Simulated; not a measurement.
# RbAl2: from a guess to a relaxed structure

The task: take a trial cell of RbAl2 to zero force and stress.

Computed with an electronic-structure code (DFT PBE, scalar-relativistic, plane waves, PAW, unless a step's input says otherwise).

**1. The starting structure**

Symmetry: P6/mmm, No. 191, hexagonal system. Conventional cell: a = 4.582 Å, b = 4.582 Å, c = 4.792 Å, α = 90.00°, β = 90.00°, γ = 120.00°. Around Rb (site symmetry 6/mmm) lie 6 Al at 2.65 Å. Al (site symmetry -6m2) is surrounded by 3 Al at 2.65 Å and 3 Rb at 2.65 Å.

Structure file:

```cif
data_structure
_symmetry_space_group_name_H-M 'P6/mmm'
_symmetry_Int_Tables_number 191
_cell_length_a 4.5822
_cell_length_b 4.5822
_cell_length_c 4.7919
_cell_angle_alpha 90.000
_cell_angle_beta 90.000
_cell_angle_gamma 120.000
_cell_volume 87.13
loop_
_atom_site_label
_atom_site_type_symbol
_atom_site_symmetry_multiplicity
_atom_site_Wyckoff_symbol
_atom_site_fract_x
_atom_site_fract_y
_atom_site_fract_z
_atom_site_occupancy
Rb1 Rb 1 a 0.00000 0.00000 0.00000 1
Al1 Al 2 c 0.33333 0.66667 0.00000 1
```

Recipe of the guess: random cell by space group and Wyckoff sites (P6/mmm, No. 191). Lengths come from tabulated atomic sizes and are only a guess.

**2. A first look at the guess**

input.yaml

```yaml
crystal:
  lattice:
    - [4.5821885, 0.0, 0.0]
    - [-2.29109425, 3.96829164, 0.0]
    - [0.0, 0.0, 4.7919487]
  atoms:
    - { symbol: Rb, position: [0.0, 0.0, 0.0] }
    - { symbol: Al, position: [0.33333333, 0.66666667, 0.0] }
    - { symbol: Al, position: [0.66666667, 0.33333333, 0.0] }
basis:
  ecutwfc: 420
kpoints:
  mp_grid: { grid: [6, 6, 4] }
hamiltonian:
  xc: pbe
scf:
  occupations: { method: gaussian, width: 0.1 }
  lower_state_search: "off"
output:
  forces: true
  stress: true
  eigenvalues: true
```

Run with:

```
$ dft run input.yaml --threads 1 --pin off --max-ram 2560MiB --backend cpu --events-out ev --progress --plain --runs-dir out
```

The log of the run, shortened:

```text
Warning: RAYON_NUM_THREADS=1 ignored (pool sized by the plan → 1); use --threads N
[...]
Pseudopotentials: kind: paw
Pseudopotential: Rb, paw, valence charge 9, recommended cutoff 420 eV (normal), Rb.paw
Pseudopotential: Al, paw, valence charge 3, recommended cutoff 420 eV (normal), Al.paw
Functional definition: PBE
[...]
Crystal: 3 atoms, lattice volume = 87.134 Å³
Basis set: ecut = 420 eV, 1715 PW (Γ), exchange–correlation on 64×64×72 points (8 copies of the dense FFT grid, shifted against one another)
Bands: 12, of which v1, the nominal top of the filled ones, is band 8 counted from 1 (7 counted from 0)
Symmetry: 24 space group operations
Space group: P6/mmm (ITA 191), of the structure as read, at distance tolerance 4.4e-5 Å
[...]
SCF converged after 7 iterations
Free energy (F): -4336.726075 eV
[...]
E sigma→0 (E₀):  -4336.718181 eV
Entropy (-TS):   -0.015788 eV (-5.263 meV/atom)
Fermi energy:    4.563237 eV
[...]
--- Forces (eV/Å), atoms counted from 1 ---
  atom   1  Rb     0.00000000    -0.00000000     0.00000000
  atom   2  Al     0.00000000    -0.00000000     0.00000000
  atom   3  Al     0.00000000     0.00000000     0.00000000
[...]
--- Stress (GPa, compression-positive) ---
       29.789653      -0.000000       0.000000
        0.000000      29.789653       0.000000
        0.000000       0.000000      -2.968272
  P = ⅓ Tr σ = 18.8703 GPa (188.703 kbar)
--- Band table (eV; the first three rows and the last of 21) ---
  k-point 0: bands = ["-23.0848", "-7.8079", "-7.8079", "-7.1039", "-2.1405", "3.1115", "3.1115", "5.2075", "5.9187", "6.0136", "10.3018", "10.3018"]
[...]
```

Wall time 1.5 s (1 thread of Intel Xeon 6975P-C (Granite Rapids), shared host); peak memory 0.38 GiB.

From the probe: pressure 18.9 GPa, largest force 0.00 eV/Å, gap on this mesh none (metal). A guess like this is first relaxed loosely on the coarse mesh.

**3. Coarse relaxation**

input.yaml: that of step 2 with these lines changed.

```diff
@@ -22 +22,6 @@
   eigenvalues: true
+relax:
+  adjacent_minimum: "off"
+  f_tol: 0.04
+  max_steps: 70
+  cell: { stress_tol: 0.4 }
```

Run with:

```
$ dft run input.yaml --threads 1 --pin off --max-ram 2560MiB --backend cpu --events-out ev --progress --plain --runs-dir out
```

The log of the run:

```text
Warning: RAYON_NUM_THREADS=1 ignored (pool sized by the plan → 1); use --threads N
Engine: dft, x86_64-unknown-linux-gnu
[... 4 set-up lines as earlier in the session ...]
  parameter kappa = 0.804
  parameter beta = 0.06672455060314922
  exchange = pbe_x(kappa = kappa, mu = beta*pi^2/3)
  correlation = pbe_c(beta = beta)
Crystal: 3 atoms, lattice volume = 87.134 Å³
Basis set: ecut = 420 eV, 1715 PW (Γ), exchange–correlation on 64×64×72 points (8 copies of the dense FFT grid, shifted against one another)
Bands: 12, of which v1, the nominal top of the filled ones, is band 8 counted from 1 (7 counted from 0)
[... 2 set-up lines as earlier in the session ...]
k-points: 21 of 144
Non-local potential: Rb, projectors of the file, l = 0: 3, l = 1: 2, l = 2: 2
Non-local potential: Al, projectors of the file, l = 0: 2, l = 1: 2, l = 2: 1
PAW form: soft (Blöchl's): semilocal exchange-correlation on the pseudo side does not see the compensation charge
PAW one-centre angular grid: Rb, 110 points (default); XC on 64 Gauss nodes
PAW one-centre angular grid: Al, 110 points (default); XC on 64 Gauss nodes
Initial density: superposition of atomic densities (neutral atoms: chi_scale 0, normalization atom), corrected by the library's trained network
Initial wavefunctions: pseudopotential atomic-orbital guess
Functional: x = pbe(κ = 0.804, μ = 0.2195149727645171), c = pbe(β = 0.06672455060314922)
SCF iter   1: F=—  HF=-4336.727932 eV  |F-HF|=—  |Δ(HF+E_count)|=         —  Δρ=3.59e-3  dr2=1.28e-2  ethr=1.77e-3  ⟨swp⟩=6.5  Hψ=1949  notcnv=0
preconditioner: auto → LDOS  [metal: Δε(μ)=0.043 eV  Ē_g=10.003 eV  σ=0.100 eV  W_gap=0.24  n_scr=8 (ndim 8)  ℏωp=14.3 eV  f_vac=0.020  D(μ)=3.35/eV (n_scr^D=22)  β→1.0]
SCF iter   2: F=—  HF=-4336.725406 eV  |F-HF|=—  |Δ(HF+E_count)|=   2.53e-3  Δρ=1.24e-3  dr2=1.17e-3  ethr=8.56e-5  ⟨swp⟩=2.9  Hψ=620  notcnv=0
SCF iter   3: F=—  HF=-4336.725974 eV  |F-HF|=—  |Δ(HF+E_count)|=   5.68e-4  Δρ=5.82e-4  dr2=2.40e-4  ethr=7.79e-6  ⟨swp⟩=2.6  Hψ=395  notcnv=0
SCF iter   4: F=—  HF=-4336.726097 eV  |F-HF|=—  |Δ(HF+E_count)|=   1.23e-4  Δρ=1.96e-4  dr2=2.35e-5  ethr=1.60e-6  ⟨swp⟩=2.6  Hψ=367  notcnv=0
SCF iter   5: F=—  HF=-4336.726075 eV  |F-HF|=—  |Δ(HF+E_count)|=   2.24e-5  Δρ=5.98e-5  dr2=3.06e-6  ethr=1.57e-7  ⟨swp⟩=2.6  Hψ=327  notcnv=0
SCF iter   6: F=—  HF=-4336.726075 eV  |F-HF|=—  |Δ(HF+E_count)|=   1.67e-7  Δρ=1.17e-5  dr2=1.43e-7  ethr=2.04e-8  ⟨swp⟩=2.2  Hψ=376  notcnv=0
SCF iter   7: F=-4336.726075 eV  HF=-4336.726075 eV  |F-HF|=7.55e-9  |Δ(HF+E_count)|=   3.27e-8  Δρ=4.31e-6  dr2=8.61e-9  ethr=6.67e-10  ⟨swp⟩=7.6  Hψ=1454  notcnv=0
SCF 1 converged in 7 iterations: F = -4336.726075 eV  dr2 = 8.61e-9
relax step   1: F+E_penalty+E_count = -4336.72607519 eV  Δ(F+E_penalty+E_count) = +0.000e0 eV  max|allowed force component| = 9.252e-18 eV/Å  Δτ_max = 0.0000 Å  P = +18.870 GPa  Ω = 87.134 Å³  (7 SCF iters, dr2 threshold 1.00e-7 eV, accepted)
Crystal: 3 atoms, lattice volume = 95.194 Å³
Basis set: ecut = 420 eV, 1815 PW (Γ), exchange–correlation on 64×64×72 points (8 copies of the dense FFT grid, shifted against one another)
Initial density: handed on by an earlier stage of this run
Initial wavefunctions: those handed on with the density
iter 1 solved again at ethr=5.98e-4 eV; its pass at ethr=3.10e-3 eV (dr2=8.96e-2 eV) is discarded
SCF iter   1: F=—  HF=-4338.035259 eV  |F-HF|=—  |Δ(HF+E_count)|=         —  Δρ=6.22e-3  dr2=9.05e-2  ethr=5.98e-4  ⟨swp⟩=1.0  Hψ=2026  notcnv=0
preconditioner: auto → LDOS  [metal: Δε(μ)=0.089 eV  Ē_g=9.741 eV  σ=0.100 eV  W_gap=0.42  n_scr=8 (ndim 8)  ℏωp=13.7 eV  f_vac=0.027  D(μ)=1.99/eV (n_scr^D=8)  β→1.0]
SCF iter   2: F=—  HF=-4337.998493 eV  |F-HF|=—  |Δ(HF+E_count)|=   3.68e-2  Δρ=2.36e-3  dr2=6.02e-3  ethr=5.98e-4  ⟨swp⟩=2.4  Hψ=451  notcnv=0
SCF iter   3: F=—  HF=-4337.999438 eV  |F-HF|=—  |Δ(HF+E_count)|=   9.45e-4  Δρ=7.59e-4  dr2=1.04e-3  ethr=4.01e-5  ⟨swp⟩=2.2  Hψ=387  notcnv=0
SCF iter   4: F=—  HF=-4337.999213 eV  |F-HF|=—  |Δ(HF+E_count)|=   2.25e-4  Δρ=1.62e-4  dr2=2.49e-5  ethr=6.94e-6  ⟨swp⟩=2.2  Hψ=384  notcnv=0
SCF iter   5: F=—  HF=-4337.999163 eV  |F-HF|=—  |Δ(HF+E_count)|=   4.98e-5  Δρ=4.11e-5  dr2=1.91e-6  ethr=1.66e-7  ⟨swp⟩=2.6  Hψ=413  notcnv=0
SCF iter   6: F=-4337.999164 eV  HF=-4337.999164 eV  |F-HF|=1.70e-8  |Δ(HF+E_count)|=   5.78e-7  Δρ=8.10e-6  dr2=6.17e-8  ethr=2.00e-9  ⟨swp⟩=7.3  Hψ=1492  notcnv=0
SCF 2 converged in 6 iterations: F = -4337.999164 eV  dr2 = 6.17e-8
relax step   2: F+E_penalty+E_count = -4337.99916373 eV  Δ(F+E_penalty+E_count) = -1.273e0 eV  max|allowed force component| = 9.252e-18 eV/Å  Δτ_max = 0.0000 Å  P = +11.032 GPa  Ω = 95.194 Å³  energy of the carried Pulay correction = -1.078e-3 eV  (6 SCF iters, dr2 threshold 3.00e-7 eV, accepted)
Crystal: 3 atoms, lattice volume = 102.701 Å³
Basis set: ecut = 420 eV, 2085 PW (Γ), exchange–correlation on 64×64×72 points (8 copies of the dense FFT grid, shifted against one another)
iter 1 solved again at ethr=2.70e-4 eV; its pass at ethr=3.10e-3 eV (dr2=4.05e-2 eV) is discarded
SCF iter   1: F=—  HF=-4338.821415 eV  |F-HF|=—  |Δ(HF+E_count)|=         —  Δρ=4.12e-3  dr2=4.12e-2  ethr=2.70e-4  ⟨swp⟩=1.0  Hψ=2019  notcnv=0
preconditioner: auto → LDOS  [metal: Δε(μ)=0.042 eV  Ē_g=9.509 eV  σ=0.100 eV  W_gap=0.23  n_scr=20 (ndim 8)  ℏωp=13.2 eV  f_vac=0.015  D(μ)=3.28/eV (n_scr^D=20)  β→1.0]
SCF iter   2: F=—  HF=-4338.803754 eV  |F-HF|=—  |Δ(HF+E_count)|=   1.77e-2  Δρ=1.79e-3  dr2=3.67e-3  ethr=2.70e-4  ⟨swp⟩=2.6  Hψ=466  notcnv=0
SCF iter   3: F=—  HF=-4338.804884 eV  |F-HF|=—  |Δ(HF+E_count)|=   1.13e-3  Δρ=5.87e-4  dr2=8.42e-4  ethr=2.45e-5  ⟨swp⟩=2.0  Hψ=419  notcnv=0
SCF iter   4: F=—  HF=-4338.804812 eV  |F-HF|=—  |Δ(HF+E_count)|=   7.27e-5  Δρ=1.71e-4  dr2=4.30e-5  ethr=5.61e-6  ⟨swp⟩=2.4  Hψ=387  notcnv=0
SCF iter   5: F=—  HF=-4338.804785 eV  |F-HF|=—  |Δ(HF+E_count)|=   2.66e-5  Δρ=4.90e-5  dr2=2.39e-6  ethr=2.87e-7  ⟨swp⟩=2.1  Hψ=360  notcnv=0
SCF iter   6: F=-4338.804787 eV  HF=-4338.804787 eV  |F-HF|=7.08e-8  |Δ(HF+E_count)|=   2.18e-6  Δρ=6.65e-6  dr2=3.50e-8  ethr=2.00e-9  ⟨swp⟩=7.9  Hψ=1513  notcnv=0
SCF 3 converged in 6 iterations: F = -4338.804787 eV  dr2 = 3.50e-8
relax step   3: F+E_penalty+E_count = -4338.80478725 eV  Δ(F+E_penalty+E_count) = -8.056e-1 eV  max|allowed force component| = 1.850e-17 eV/Å  Δτ_max = 0.0000 Å  P = +5.951 GPa  Ω = 102.701 Å³  energy of the carried Pulay correction = -2.016e-3 eV  (6 SCF iters, dr2 threshold 3.00e-7 eV, accepted)
[... from here on, the SCF cycles and remarks between the steps are left out ...]
relax step   4: F+E_penalty+E_count = -4339.29342457 eV  Δ(F+E_penalty+E_count) = -4.886e-1 eV  max|allowed force component| = 9.252e-18 eV/Å  Δτ_max = 0.0000 Å  P = +2.902 GPa  Ω = 108.283 Å³  energy of the carried Pulay correction = -2.693e-3 eV  (6 SCF iters, dr2 threshold 3.00e-7 eV, accepted)
relax step   5: F+E_penalty+E_count = -4339.54761629 eV  Δ(F+E_penalty+E_count) = -2.542e-1 eV  max|allowed force component| = 1.079e-17 eV/Å  Δτ_max = 0.0000 Å  P = +0.863 GPa  Ω = 110.412 Å³  energy of the carried Pulay correction = -2.985e-3 eV  (5 SCF iters, dr2 threshold 3.00e-7 eV, accepted)
relax step   6: F+E_penalty+E_count = -4339.66807041 eV  Δ(F+E_penalty+E_count) = -1.205e-1 eV  max|allowed force component| = 1.234e-17 eV/Å  Δτ_max = 0.0000 Å  P = -0.202 GPa  Ω = 108.414 Å³  energy of the carried Pulay correction = -2.821e-3 eV  (5 SCF iters, dr2 threshold 3.00e-7 eV, accepted)
relax step   7: F+E_penalty+E_count = -4339.80871330 eV  Δ(F+E_penalty+E_count) = -1.406e-1 eV  max|allowed force component| = 2.313e-18 eV/Å  Δτ_max = 0.0000 Å  P = -0.523 GPa  Ω = 104.308 Å³  energy of the carried Pulay correction = -2.410e-3 eV  (5 SCF iters, dr2 threshold 3.00e-7 eV, accepted)
relax step   8: F+E_penalty+E_count = -4339.99079831 eV  Δ(F+E_penalty+E_count) = -1.821e-1 eV  max|allowed force component| = 6.746e-18 eV/Å  Δτ_max = 0.0000 Å  P = -0.789 GPa  Ω = 99.504 Å³  energy of the carried Pulay correction = -1.895e-3 eV  (5 SCF iters, dr2 threshold 3.00e-7 eV, accepted)
relax step   9: F+E_penalty+E_count = -4340.23836236 eV  Δ(F+E_penalty+E_count) = -2.476e-1 eV  max|allowed force component| = 4.240e-18 eV/Å  Δτ_max = 0.0000 Å  P = -0.937 GPa  Ω = 94.395 Å³  energy of the carried Pulay correction = -1.311e-3 eV  (5 SCF iters, dr2 threshold 3.00e-7 eV, accepted)
relax step  10: F+E_penalty+E_count = -4340.47051008 eV  Δ(F+E_penalty+E_count) = -2.321e-1 eV  max|allowed force component| = 7.324e-18 eV/Å  Δτ_max = 0.0000 Å  P = -0.459 GPa  Ω = 88.963 Å³  energy of the carried Pulay correction = -6.463e-4 eV  (5 SCF iters, dr2 threshold 3.00e-7 eV, accepted)
relax step  11: F+E_penalty+E_count = -4340.53377020 eV  Δ(F+E_penalty+E_count) = -6.326e-2 eV  max|allowed force component| = 9.637e-18 eV/Å  Δτ_max = 0.0000 Å  P = +1.307 GPa  Ω = 83.626 Å³  energy of the carried Pulay correction = +4.929e-5 eV  (5 SCF iters, dr2 threshold 3.00e-7 eV, accepted)
relax step  12: F+E_penalty+E_count = -4340.55246451 eV  Δ(F+E_penalty+E_count) = -1.869e-2 eV  max|allowed force component| = 1.002e-17 eV/Å  Δτ_max = 0.0000 Å  P = +0.055 GPa  Ω = 86.713 Å³  energy of the carried Pulay correction = -3.683e-4 eV  (5 SCF iters, dr2 threshold 3.00e-7 eV, accepted)
relax step  13: F+E_penalty+E_count = -4340.55660992 eV  Δ(F+E_penalty+E_count) = -4.145e-3 eV  max|allowed force component| = 6.553e-18 eV/Å  Δτ_max = 0.0000 Å  P = -0.003 GPa  Ω = 87.134 Å³  energy of the carried Pulay correction = -4.346e-4 eV  (4 SCF iters, dr2 threshold 3.00e-7 eV, accepted)
relax step  14: F+E_penalty+E_count = -4340.60168985 eV  Δ(F+E_penalty+E_count) = -4.508e-2 eV  max|allowed force component| = 8.095e-18 eV/Å  Δτ_max = 0.0000 Å  P = +0.296 GPa  Ω = 87.134 Å³  stress off target by 4.46e-1 GPa  SCF on the basis re-selected at this cell (its energy is not comparable with the rows above)  (5 SCF iters)
relax step  15: F+E_penalty+E_count = -4340.60302697 eV  Δ(F+E_penalty+E_count) = -1.337e-3 eV  max|allowed force component| = 6.553e-18 eV/Å  Δτ_max = 0.0000 Å  P = +0.043 GPa  Ω = 88.159 Å³  energy of the carried Pulay correction = -1.300e-4 eV  (4 SCF iters, dr2 threshold 3.00e-7 eV, accepted)
iter 1 solved again at ethr=5.48e-7 eV; its pass at ethr=3.10e-3 eV (dr2=8.22e-5 eV) is discarded
SCF iter   1: F=—  HF=-4340.603259 eV  |F-HF|=—  |Δ(HF+E_count)|=         —  Δρ=7.83e-6  dr2=1.91e-8  ethr=5.48e-7  ⟨swp⟩=3.2  Hψ=2586  notcnv=0
eigensolver tolerance schedule: the retry pair's looser diagonalisation over-reported the residual by 4291.15 of it (diagonalisation noise at 3.14 of the residual, at the tolerance the schedule requests for it); recorded, not acted on — ethr = c·dr2/N_el stays at c = 1.0e-1
preconditioner: auto → none  [insulator: Δε(μ)=0.166 eV  Ē_g=9.810 eV  σ=0.100 eV  W_gap=0.54  n_scr=6 (ndim 8)  ℏωp=14.3 eV  f_vac=0.000  D(μ)=1.64/eV (n_scr^D=6)  ε∞_Penn≈3.1]
SCF iter   2: F=—  HF=-4340.603163 eV  |F-HF|=—  |Δ(HF+E_count)|=   9.60e-5  Δρ=4.34e-6  dr2=9.55e-9  ethr=1.28e-10  ⟨swp⟩=3.2  Hψ=558  notcnv=0
SCF iter   3: F=—  HF=-4340.603163 eV  |F-HF|=—  |Δ(HF+E_count)|=   2.37e-8  Δρ=2.64e-6  dr2=2.70e-9  ethr=6.37e-11  ⟨swp⟩=1.5  Hψ=315  notcnv=0
SCF iter   4: F=-4340.603163 eV  HF=-4340.603163 eV  |F-HF|=4.18e-11  |Δ(HF+E_count)|=   1.64e-8  Δρ=2.09e-7  dr2=2.90e-11  ethr=1.28e-11  ⟨swp⟩=5.7  Hψ=1117  notcnv=0
SCF 16 converged in 4 iterations: F = -4340.603163 eV  dr2 = 2.90e-11
relax step  16: F+E_penalty+E_count = -4340.60316270 eV  Δ(F+E_penalty+E_count) = -1.357e-4 eV  max|allowed force component| = 1.234e-17 eV/Å  Δτ_max = 0.0000 Å  P = +0.044 GPa  Ω = 88.159 Å³  stress off target by 5.75e-2 GPa  SCF on the basis re-selected at this cell (its energy is not comparable with the rows above)  (4 SCF iters)
basis re-selected at this cell: Δ(F+E_penalty+E_count) = -1.357e-4 eV, ΔP = +0.001 GPa vs the last step (what re-selecting the basis moved, of the pressure what is left beyond the Pulay correction that the steps carried, after the strain that the cell walked since its last selection, with what the two solves' SCF thresholds leave and, on support functions, any second-order correction that the steps lacked; it is no measure of the basis error at this ecutwfc). This SCF's stress stands 5.75e-2 GPa from its target on what of the cell is left free (relax.cell.stress_tol is 4.00e-1 GPa) and its largest allowed force component is 1.23e-17 eV/Å (relax.f_tol is 4.00e-2 eV/Å): within both
SCF converged after 4 iterations
Free energy (F): -4340.603163 eV
Harris-Foulkes:  -4340.603163 eV  (|F-HF|=4.18e-11)
Internal energy: -4340.594969 eV  (E = F + TS)
E sigma→0 (E₀):  -4340.599066 eV
Entropy (-TS):   -0.008194 eV (-2.731 meV/atom)
Fermi energy:    5.228073 eV
--- Per-component energies (eV) ---
  E_band       = -74.474159
  E_kinetic    = 231.513145
  E_local      = -619.066539  (includes V_loc(G=0)·N_el)
  E_nonlocal   = 195.538724
  E_hartree    = 175.810128
  E_xc         = -206.495745
  E_vxc        = -190.110241  (∫ρ·V_xc dr)
  E_paw        = -3552.286849  (= ΣΔE_a)
  E_vpaw       = -43.969397  (= ΣTr[D̂ρ^β])
  E_aug_tail   = -0.000005  (compensation charges beyond the density's cutoff)
  E_ewald      = -565.607829
  E_smearing   = -0.008194  (= −TS)
  E_closure    = 0.000000  (closes the sum)
  Σ components = -4340.603163   (vs F -4340.603163, Δ=0.00e0)
--- Forces (eV/Å), atoms counted from 1 ---
  atom   1  Rb    -0.00000000    -0.00000000     0.00000000
  atom   2  Al     0.00000000     0.00000000     0.00000000
  atom   3  Al    -0.00000000    -0.00000000     0.00000000
  max |Σ_I F_I| component: 2.31e-18 eV/Å
--- Stress (GPa, compression-positive) ---
        0.057487      -0.000000       0.000000
        0.000000       0.057487       0.000000
        0.000000       0.000000       0.016561
  P = ⅓ Tr σ = 0.0438 GPa (0.438 kbar)
--- Band table (eV; the first three rows and the last of 21) ---
  k-point 0: bands = ["-23.4188", "-7.5290", "-7.5290", "-5.9338", "-1.8284", "1.6903", "3.4002", "3.4002", "6.8511", "6.8511", "8.1436", "10.5475"]
  k-point 1: bands = ["-23.1764", "-7.6365", "-7.2722", "-7.2722", "-0.7941", "2.7116", "4.3177", "4.3177", "7.1451", "7.2788", "7.2788", "10.4091"]
  k-point 2: bands = ["-22.9127", "-9.0064", "-6.9924", "-6.9924", "1.6102", "3.0032", "5.6596", "5.7360", "6.1069", "6.1069", "7.3636", "7.3636"]
  k-point 20: bands = ["-22.9122", "-9.0013", "-7.0170", "-7.0170", "3.1293", "3.1293", "3.6726", "3.6726", "5.5871", "8.2065", "8.3466", "8.3466"]
--- Relaxed structure (14 steps of the walk, 14 accepted, 2 SCFs on fresh bases) ---
  F+E_penalty+E_count = -4340.60316270 eV   max|allowed force component| = 1.234e-17 eV/Å   (the final SCF, on the basis selected at the relaxed cell)
  cell:  # Å, volume = 88.1592 Å³
    - [5.841404229931164, 3.564904175473367e-33, 0.0]
    - [-2.920702114965582, 5.058804456894264, 0.0]
    - [0.0, 0.0, 2.983337595461239]
  atoms:
    - { symbol: Rb, position: [-1.2919533603313912e-35, -9.384305485730556e-36, 0.0] }
    - { symbol: Al, position: [0.3333333333333333, 0.6666666666666666, 0.0] }
    - { symbol: Al, position: [0.6666666666666666, 0.3333333333333333, 0.0] }
```

It took 15 s on 1 thread of Intel Xeon 6975P-C (Granite Rapids), shared host; peak memory 0.4 GiB.

Relaxation path:

| step | energy from step 1 (eV/cell) | largest force component (eV/Å) | pressure (GPa) | volume (Å³) |
| --- | --- | --- | --- | --- |
| 1 | 0.0000 | 0.0000 | 18.87 | 87.13 |
| 2 | -1.2731 | 0.0000 | 11.03 | 95.19 |
| 3 | -2.0787 | 0.0000 | 5.95 | 102.70 |
| 4 | -2.5674 | 0.0000 | 2.90 | 108.28 |
| 5 | -2.8215 | 0.0000 | 0.86 | 110.41 |
| 6 | -2.9420 | 0.0000 | -0.20 | 108.41 |
| 7 | -3.0826 | 0.0000 | -0.52 | 104.31 |
| 8 | -3.2647 | 0.0000 | -0.79 | 99.50 |
| 9 | -3.5123 | 0.0000 | -0.94 | 94.40 |
| 10 | -3.7444 | 0.0000 | -0.46 | 88.96 |
| 11 | -3.8077 | 0.0000 | 1.31 | 83.63 |
| 12 | -3.8264 | 0.0000 | 0.06 | 86.71 |
| 13 | -3.8305 | 0.0000 | 0.00 | 87.13 |
| 14 | -3.8756 | 0.0000 | 0.30 | 87.13 |
| 15 | -3.8770 | 0.0000 | 0.04 | 88.16 |
| 16 | -3.8771 | 0.0000 | 0.04 | 88.16 |

Step 1 is the start. Steps 14, 16 each repeat the geometry before them on a plane-wave basis chosen anew, so the energy can jump there without any move.

|  | before | after | change |
| --- | --- | --- | --- |
| a (Å) | 4.582 | 5.841 | +27.5 % |
| b (Å) | 4.582 | 5.841 | +27.5 % |
| c (Å) | 4.792 | 2.983 | -37.7 % |
| volume (Å³/atom) | 29.04 | 29.39 | +1.2 % |
| shortest distance (Å) | 2.646 | 2.983 | +12.8 % |
| space group (0.01 Å) | P6/mmm | P6/mmm | same |

Forces and stress were held to the start's 24 operations: a distortion of lower symmetry was not tested.

(Continued in part 2 of 2.)
